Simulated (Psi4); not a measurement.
**WH2O4 (tungstic acid): BLYP/def2-SVP (core potential)**

What is the vertical ionisation energy of WH2O4 (tungstic acid) at BLYP/def2-SVP (core potential)? 

The calculation is run with Psi4 1.11.

### Step 1. The molecule

WH2O4: 7 atoms, total charge 0, spin state singlet. SMILES: `[O]=[W](=[O])([OH])[OH]`. The coordinates come from a PBE0-D4/def2-TZVP relaxation. This is one conformer, not always the lowest.

Bond lengths: O1–W2 1.704 Å, W2–O3 1.704 Å, W2–O4 1.881 Å, W2–O5 1.881 Å, O4–H6 0.960 Å, O5–H7 0.960 Å. Angles: O1–W2–O3 108.9°, O1–W2–O4 109.9°, O1–W2–O5 108.7°, O3–W2–O4 108.7°, O3–W2–O5 109.9°, O4–W2–O5 110.7°, W2–O4–H6 125.0°, W2–O5–H7 125.0°.

### Step 2. Energy and forces at BLYP/def2-SVP (core potential)

input.in reads:

```
memory 2200 mb

molecule m {
  0 1
  O     -1.405490     1.320440     0.101460
  W     -0.074460     0.262990     0.223380
  O      0.838560     0.682730     1.599940
  O     -0.678990    -1.507810     0.417510
  O      0.980910     0.441080    -1.323670
  H     -1.588940    -1.793310     0.309900
  H      1.928400     0.593870    -1.328530
  symmetry c1
  no_reorient
  no_com
}

set {
  basis                def2-SVP
  reference            rks
  puream               true
  e_convergence        1e-09
  d_convergence        1e-08
  scf_type             pk
  dft_radial_points    99
  dft_spherical_points 590
}

energy_value, wavefunction = gradient('blyp', return_wfn=True)
oeprop(wavefunction, 'QUADRUPOLE', 'MULLIKEN_CHARGES', 'WIBERG_LOWDIN_INDICES')
```

Launch:

```console
$ psi4 input.in input.out -n 1
```

input.out:

```text
[...]
  Running in c1 symmetry.
[...]
  Nuclear repulsion =  223.985924966119768
[...]
  Multiplicity = 1
[...]
  Nalpha       = 24
  Nbeta        = 24
[...]
    Number of basis functions: 98
[...]
   @RKS iter   1:  -367.72491039795631    1.46730e-01   1.89400e-02 ADIIS/DIIS
[...]
   @RKS iter  15:  -369.11997333312081   -3.41061e-12   7.76467e-09 DIIS
[...]
  @RKS Final Energy:  -369.11997333312081
   => Energetics <=
    Nuclear Repulsion Energy =            223.9859249661197680
    One-Electron Energy =                -974.3379447953454928
    Two-Electron Energy =                 423.8979685310761170
    DFT Exchange-Correlation Energy =     -42.6659220349712527
    Empirical Dispersion Energy =           0.0000000000000000
    VV10 Nonlocal Energy =                  0.0000000000000000
    Total Energy =                       -369.1199733331208108
[...]
  -Total Gradient:
     Atom            X                  Y                   Z
    ------   -----------------  -----------------  -----------------
       1        0.030032353984    -0.024640612435     0.001816646673
       2       -0.005149780806     0.018172358128     0.015448324798
       3       -0.020102720750    -0.010433486097    -0.031616046871
       4       -0.007201539530     0.013321131259    -0.004246308947
       5        0.003509790490    -0.000273432377     0.015328267347
       6        0.015380576856     0.006571945115     0.001465174687
       7       -0.016466322200    -0.002724489725     0.001798376866
[...]
 Multipole Moments:
 ------------------------------------------------------------------------------------
     Multipole            Electronic (a.u.)      Nuclear  (a.u.)        Total (a.u.)
 ------------------------------------------------------------------------------------
 L = 1.  Multiply by 2.5417464519 to convert [e a0] to [Debye]
 Dipole X            :          5.5783006           -5.3348102            0.2434903
 Dipole Y            :        -19.7086658           18.8480150           -0.8606508
 Dipole Z            :        -16.7379233           16.0071330           -0.7307903
 Magnitude           :                                                    1.1550160
 L = 2.  Multiply by 1.3450342976 to convert [e a0^2] to [Debye ang]
 Quadrupole XX       :       -169.5477637          139.7552357          -29.7925279
 Quadrupole XY       :        -13.3401983           18.2312501            4.8910518
[...]
  Mulliken Charges: (a.u.)
   Center  Symbol    Alpha    Beta     Spin     Total
       1     O     4.15892  4.15892  0.00000 -0.31784
       2     W     6.52947  6.52947  0.00000  0.94107
       3     O     4.15892  4.15892  0.00000 -0.31784
       4     O     4.18515  4.18515  0.00000 -0.37029
       5     O     4.18514  4.18514  0.00000 -0.37029
       6     H     0.39120  0.39120  0.00000  0.21760
       7     H     0.39120  0.39120  0.00000  0.21760
   Total alpha = 24.00000, Total beta = 24.00000, Total charge = -0.00000
  Wiberg Bond Indices using Orthogonal Lowdin Orbitals:
[...]
```

It took 16 s on 1 thread of Intel Xeon 6975P-C (Granite Rapids), shared host; peak memory 1.2 GiB.

### Step 3. The doublet cation

h2o4w.json reads:

```json
{
 "schema_name": "qcschema_input",
 "schema_version": 1,
 "molecule": {
  "schema_name": "qcschema_molecule",
  "schema_version": 2,
  "symbols": ["O", "W", "O", "O", "O", "H", "H"],
  "geometry": [-2.65599117, 2.49526996, 0.19173161, -0.14070901, 0.49697907, 0.42212702, 1.58464874, 1.29017272, 3.02344842, -1.28310514, -2.84934795, 0.78897955, 1.85365125, 0.8335204, -2.50137378, -3.00266143, -3.38886476, 0.58562613, 3.64414786, 1.12225165, -2.51055785],
  "molecular_charge": 1,
  "molecular_multiplicity": 2,
  "fix_symmetry": "c1",
  "fix_com": true,
  "fix_orientation": true
 },
 "driver": "gradient",
 "model": {
  "method": "blyp",
  "basis": "def2-SVP"
 },
 "keywords": {
  "reference": "uks",
  "puream": true,
  "e_convergence": 1e-09,
  "d_convergence": 1e-08,
  "scf_type": "pk",
  "dft_radial_points": 99,
  "dft_spherical_points": 590,
  "maxiter": 100,
  "scf_properties": ["MAYER_INDICES", "WIBERG_LOWDIN_INDICES", "MULLIKEN_CHARGES"]
 }
}
```

Launch:

```console
$ psi4 --qcschema h2o4w.json -n 1 --memory 2200MB
```

stdout, shortened:

```text
[...]
    !!!  WARNING: ECP capability is in beta. Please check occupations closely.  !!!
[...]
  Running in c1 symmetry.
[...]
  Nuclear repulsion =  223.985925013187341
[...]
  Multiplicity = 2
[...]
  Nalpha       = 24
  Nbeta        = 23
[...]
    Number of basis functions: 98
[...]
   @UKS iter   1:  -367.69364310089617    3.34818e-01   1.58862e-02 DIIS/ADIIS
[...]
   @UKS iter  22:  -368.73020054495100   -8.64020e-12   5.24383e-09 DIIS
[...]
   @S^2 Observed:                7.610372901E-01
[...]
  @UKS Final Energy:  -368.73020054495100
   => Energetics <=
    Nuclear Repulsion Energy =            223.9859250131873409
    One-Electron Energy =                -961.9881705371813041
    Two-Electron Energy =                 411.5593886642218990
    DFT Exchange-Correlation Energy =     -42.2873436851789677
    Empirical Dispersion Energy =           0.0000000000000000
    VV10 Nonlocal Energy =                  0.0000000000000000
    Total Energy =                       -368.7302005449510034
[...]
 Multipole Moments:
[...]
  Mulliken Charges: (a.u.)
   Center  Symbol    Alpha    Beta     Spin     Total
       1     O     4.30470  3.79115  0.51355 -0.09585
       2     W     6.32930  6.46801 -0.13871  1.20268
       3     O     4.30470  3.79115  0.51355 -0.09585
       4     O     4.16556  4.10817  0.05739 -0.27373
       5     O     4.16556  4.10816  0.05740 -0.27372
       6     H     0.36509  0.36668 -0.00159  0.26823
       7     H     0.36509  0.36668 -0.00159  0.26823
   Total alpha = 24.00000, Total beta = 23.00000, Total charge =  1.00000
  Mayer Bond Indices:
[...]
  -Total Gradient:
     Atom            X                  Y                   Z
    ------   -----------------  -----------------  -----------------
       1        0.049317507023    -0.046387670233     0.001541320078
       2       -0.019025467194     0.067210864157     0.057099347002
       3       -0.030768620413    -0.019148584482    -0.057213025404
       4       -0.022499512125    -0.014510191670    -0.002254097626
       5        0.025659441563     0.003347030522    -0.007227721019
       6        0.023973576799     0.014250433484     0.001259640716
       7       -0.026653718866    -0.004771512414     0.006786393229
[...]
```

The result, in JSON:

```text
{
 "driver": "gradient",
 "model": {
  "method": "blyp",
  "basis": "def2-SVP"
 },
 "success": true,
 "return_result": [0.04931750702301002, -0.046387670232960865, 0.0015413200782654034, -0.01902546719399907, 0.06721086415722098, 0.05709934700243516, -0.030768620413001185, -0.01914858448190762, -0.0572130254038653, -0.022499512124519006, -0.01451019166976067, -0.00225409762576792, 0.025659441563062907, 0.0033470305224899896, -0.007227721019070932, 0.023973576798522855, 0.014250433483973257, 0.0012596407158257938, -0.02665371886646234, -0.004771512413976983, 0.006786393228918662],
 "properties": {
  "calcinfo_nbasis": 98,
  "calcinfo_nmo": 98,
  "calcinfo_nalpha": 24,
  "calcinfo_nbeta": 23,
  "calcinfo_natom": 7,
  "nuclear_repulsion_energy": 223.98592501318734,
  "return_energy": -368.730200544951,
  "return_gradient": [0.04931750702301002, -0.046387670232960865, 0.0015413200782654034, -0.01902546719399907, 0.06721086415722098, 0.05709934700243516, -0.030768620413001185, -0.01914858448190762, -0.0572130254038653, -0.022499512124519006, -0.01451019166976067, -0.00225409762576792, 0.025659441563062907, 0.0033470305224899896, -0.007227721019070932, 0.023973576798522855, 0.014250433483973257, 0.0012596407158257938, -0.02665371886646234, -0.004771512413976983, 0.006786393228918662],
  "scf_one_electron_energy": -961.9881705371813,
  "scf_two_electron_energy": 411.5593886642219,
  "scf_xc_energy": -42.28734368517897,
  "scf_dipole_moment": [0.013103675854864605, -0.04663245603425281, -0.03941825455219572],
  "scf_total_energy": -368.730200544951,
  "scf_total_gradient": [0.04931750702301002, -0.046387670232960865, 0.0015413200782654034, -0.01902546719399907, 0.06721086415722098, 0.05709934700243516, -0.030768620413001185, -0.01914858448190762, -0.0572130254038653, -0.022499512124519006, -0.01451019166976067, -0.00225409762576792, 0.025659441563062907, 0.0033470305224899896, -0.007227721019070932, 0.023973576798522855, 0.014250433483973257, 0.0012596407158257938, -0.02665371886646234, -0.004771512413976983, 0.006786393228918662],
  "scf_iterations": 22
 }
}
```

Wall time 28 s (1 thread of Intel Xeon 6975P-C (Granite Rapids), shared host); peak memory 1.2 GiB.

### Step 4. Outcome

Level: BLYP/def2-SVP (core potential).

| quantity | value |
| --- | --- |
| singlet WH2O4: total energy | -369.11997 Eh |
| singlet WH2O4: dipole moment | 2.94 D |
| singlet WH2O4: HOMO energy | -7.02 eV |
| singlet WH2O4: LUMO energy | -2.07 eV |
| singlet WH2O4: HOMO–LUMO gap | 4.95 eV |
| singlet WH2O4: largest force on an atom | 2.000 eV/Å |
| doublet cation: total energy | -368.73020 Eh |
| doublet cation: HOMO energy (highest over α and β) | -14.27 eV |
| doublet cation: LUMO energy (lowest over α and β) | -14.09 eV |
| doublet cation: ⟨S²⟩ | 0.761 |
| doublet cation: largest force on an atom | 4.639 eV/Å |
| vertical ionisation energy (to the doublet cation) | 10.606 eV |

In words: The vertical ionisation energy comes to 10.61 eV (245 kcal/mol). The largest force (singlet WH2O4) is 2.00 eV/Å: the shape isn't a stationary point for this species at this level. −ε(HOMO) before ionisation, 7.02 eV, is 3.59 eV below this ionisation energy.
